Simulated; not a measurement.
# BiP: the cost of one run

Method: DFT PBE+D3(BJ), scalar-relativistic, plane waves, PAW.

2 further runs of the same task are left out: 2 set aside as unsound or not needed.

### 1 The structure to begin with

It takes space group P3m1 (No. 156, trigonal). Conventional cell: a = 3.838 Å, b = 3.838 Å, c = 28.000 Å, α = 90.00°, β = 90.00°, γ = 120.00°. Around P (site symmetry 3m) lie 3 Bi at 2.67 Å. Bi (site symmetry 3m) is surrounded by 3 P at 2.67 Å.

Coordinates:

```cif
data_structure
_symmetry_space_group_name_H-M 'P3m1'
_symmetry_Int_Tables_number 156
_cell_length_a 3.8385
_cell_length_b 3.8385
_cell_length_c 28.0000
_cell_angle_alpha 90.000
_cell_angle_beta 90.000
_cell_angle_gamma 120.000
_cell_volume 357.28
loop_
_atom_site_label
_atom_site_type_symbol
_atom_site_symmetry_multiplicity
_atom_site_Wyckoff_symbol
_atom_site_fract_x
_atom_site_fract_y
_atom_site_fract_z
_atom_site_occupancy
P1 P 1 b 0.33333 0.66667 0.52656 1
Bi1 Bi 1 c 0.66667 0.33333 0.47344 1
```

The sheet was relaxed beforehand at this level: -13152.1887 eV a cell, gap on the mesh 1.48 eV, ionisation potential 5.84 eV (top face), 4.38 eV (bottom face), electron affinity 4.35 eV (top face), 2.90 eV (bottom face).

### 2 Level of theory: PBE+D3(BJ) with spin-orbit coupling

The sheet is isolated along c: the input cuts the Coulomb interaction between periodic copies.

Contents of input.yaml:

```yaml
crystal:
  lattice:
    - [3.8384635903, 0.0, 0.0]
    - [-1.9192317952, 3.3242069807, 0.0]
    - [0.0, 0.0, 28.0]
  atoms:
    - { symbol: P, position: [0.3333333333, 0.6666666667, 0.5265647342] }
    - { symbol: Bi, position: [0.6666666667, 0.3333333333, 0.4734352658] }
  periodic: [true, true, false]
basis:
  ecutwfc: 420
kpoints:
  mp_grid: { grid: [9, 9, 1] }
  band_path:
    path:
      - [0, 0, 0]
      - [0.5, 0, 0]
      - [0.333333333333, 0.333333333333, 0]
      - [0, 0, 0]
    npoints: 16
hamiltonian:
  xc: pbe
  dispersion: d3bj
scf:
  occupations: { method: gaussian, width: 0.02 }
output:
  forces: true
  stress: true
  eigenvalues: true
  populations: true
magnetization:
  noncollinear: true
  spin_orbit: true
```

**Question.** How long does this run take on 1 thread of an x86-64 CPU, shared host, and how much memory does it need?

About 94 s, with a peak of 0.97 GiB.
